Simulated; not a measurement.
# Rb3Tl: the cost of one run

Program: an electronic-structure code. Level of theory: DFT PBE, scalar-relativistic, plane waves, PAW. These are calculated values, not measurements.

2 further runs of the same task are left out: 2 that didn't finish.

### 1 The structure to begin with

It takes space group I4/mmm (No. 139, tetragonal). Conventional cell: a = 6.211 Å, b = 6.211 Å, c = 12.612 Å, α = 90.00°, β = 90.00°, γ = 90.00°. Rb (site symmetry -4m2) is surrounded by 8 Rb at 4.39 to 4.43 Å and 4 Tl at 4.43 Å. Rb (site symmetry 4/mmm) is surrounded by 4 Tl at 4.39 Å and 8 Rb at 4.43 Å. Tl (site symmetry 4/mmm) has 12 Rb at 4.39 to 4.43 Å as nearest neighbours.

As a file:

```cif
data_structure
_symmetry_space_group_name_H-M 'I4/mmm'
_symmetry_Int_Tables_number 139
_cell_length_a 6.2112
_cell_length_b 6.2112
_cell_length_c 12.6116
_cell_angle_alpha 90.000
_cell_angle_beta 90.000
_cell_angle_gamma 90.000
_cell_volume 486.54
loop_
_atom_site_label
_atom_site_type_symbol
_atom_site_symmetry_multiplicity
_atom_site_Wyckoff_symbol
_atom_site_fract_x
_atom_site_fract_y
_atom_site_fract_z
_atom_site_occupancy
Rb1 Rb 4 d 0.50000 0.00000 0.25000 1
Rb2 Rb 2 b 0.50000 0.50000 0.00000 1
Tl1 Tl 2 a 0.00000 0.00000 0.00000 1
```

The structure comes from the Materials Project (structure only).

### 2 A change within the space group

The change: strain xx, yy, zz, yz, xz, xy = +4.2, +4.2, +5.7, +0.0, +0.0, +0.0 %.

Input file input.yaml:

```yaml
crystal:
  lattice:
    - [-3.2344999164, 3.2344999164, 6.6621175148]
    - [3.2344999164, -3.2344999164, 6.6621175148]
    - [3.2344999164, 3.2344999164, -6.6621175148]
  atoms:
    - { symbol: Rb, position: [0.25, 0.75, 0.5] }
    - { symbol: Rb, position: [0.75, 0.25, 0.5] }
    - { symbol: Rb, position: [0.5, 0.5, 0.0] }
    - { symbol: Tl, position: [0.0, 0.0, 0.0] }
basis:
  ecutwfc: 420
kpoints:
  mp_grid: { grid: [10, 10, 10] }
hamiltonian:
  xc: pbe
scf:
  occupations: { method: gaussian, width: 0.1 }
output:
  forces: true
  stress: true
  eigenvalues: true
```

Started as:

```
$ dft run input.yaml --threads 1 --pin off --max-ram 1331MiB --backend cpu --events-out ev --progress --plain --runs-dir out
```

**Question.** How long does this run take on 1 thread of Arm Neoverse N1, shared host, and how much memory does it need?

About 58 s, with a peak of 0.82 GiB.
